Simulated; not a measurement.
**TlSn: how settings move the results**

The task here is to estimate one member of a computed series from the others.

Method: DFT r2SCAN, scalar-relativistic, plane waves, PAW.

1 further run of the same task is left out (it didn't finish).

## The system as given

Symmetry: Cm, No. 8, monoclinic system. Conventional cell: a = 5.582 Å, b = 3.555 Å, c = 5.962 Å, α = 90.00°, β = 101.89°, γ = 90.00°. Around Tl (site symmetry m) lie 3 Sn at 3.27 to 3.36 Å and 6 Tl at 3.31 to 3.55 Å. Around Sn (site symmetry m) lie 3 Tl at 3.27 to 3.36 Å and 6 Sn at 3.31 to 3.55 Å.

Structure file:

```cif
data_structure
_symmetry_space_group_name_H-M 'Cm'
_symmetry_Int_Tables_number 8
_cell_length_a 5.5821
_cell_length_b 3.5548
_cell_length_c 5.9618
_cell_angle_alpha 90.000
_cell_angle_beta 101.885
_cell_angle_gamma 90.000
_cell_volume 115.76
loop_
_atom_site_label
_atom_site_type_symbol
_atom_site_symmetry_multiplicity
_atom_site_Wyckoff_symbol
_atom_site_fract_x
_atom_site_fract_y
_atom_site_fract_z
_atom_site_occupancy
Tl1 Tl 2 a 0.32707 0.00000 0.24303 1
Sn1 Sn 2 a 0.67293 0.00000 0.75697 1
```

The structure comes from the Materials Project (structure only); it is used as listed.

Set-up of the first run:

File input.yaml:

```yaml
crystal:
  lattice:
    - [2.7910547879, -1.7773793, 0.0]
    - [2.7910547879, 1.7773793, 0.0]
    - [-1.2278237715, 0.0, 5.8340037002]
  atoms:
    - { symbol: Tl, position: [0.32707099, 0.32707099, 0.24302819] }
    - { symbol: Sn, position: [0.67292701, 0.67292701, 0.75697281] }
basis:
  ecutwfc: 500
kpoints:
  mp_grid: { grid: [6, 6, 4] }
hamiltonian:
  xc: r2scan
scf:
  occupations: { method: gaussian, width: 0.1 }
output:
  forces: true
  stress: true
  eigenvalues: true
```

Steps of the session up to this table: Quick check of gap, pressure and forces; Base run on a denser mesh; K-point mesh set to 1×1×1; K-point mesh set to 2×2×1; K-point mesh set to 4×4×2; K-point mesh set to 6×6×4; K-point mesh: 8×8×4; K-point mesh set to 10×10×6.

One of the session's tables, all rows but one given; the rest of the session is left out.

| mesh | ΔE (meV/atom) | pressure (GPa) | largest change of a force component (eV/Å) |
| --- | --- | --- | --- |
| 1×1×1 | ? | ? | ? |
| 2×2×1 | -559 | 1.50 | 0.636 |
| 4×4×2 | 38.9 | -1.18 | 0.080 |
| 6×6×4 | -23.2 | 0.09 | 0.024 |
| 8×8×4 | -3.38 | -0.07 | 0.011 |
| 10×10×6 | -9.96 | 0.01 | 0.012 |
| 14×14×8 | 0.00 | 0.04 | 0.000 |

**Question.** Estimate the row for 1×1×1.

As computed: ΔE (meV/atom): -2699; pressure (GPa): -19.59; largest change of a force component (eV/Å): 0.598. In the column «ΔE (meV/atom)» it is the lowest.

CPU times come from a shared host, so they are rough.

Stopped at the time limit and not shown: 12×12×6.

To keep in mind: The last step in the k-point mesh still changes the energy by 9.96 meV/atom: the series is not settled to 1 meV/atom. The error changes sign along the series, since a k mesh isn't variational, and a metal needs dense meshes to resolve its Fermi surface. Spin-orbit coupling is left out for Tl.

Time and hardware: 8 of the runs behind this (r2SCAN single point; inputs of 2 atoms) took 2.7 to 99 s of wall time each (median 11 s), on 2 threads (processor not recorded). The program was a development build.
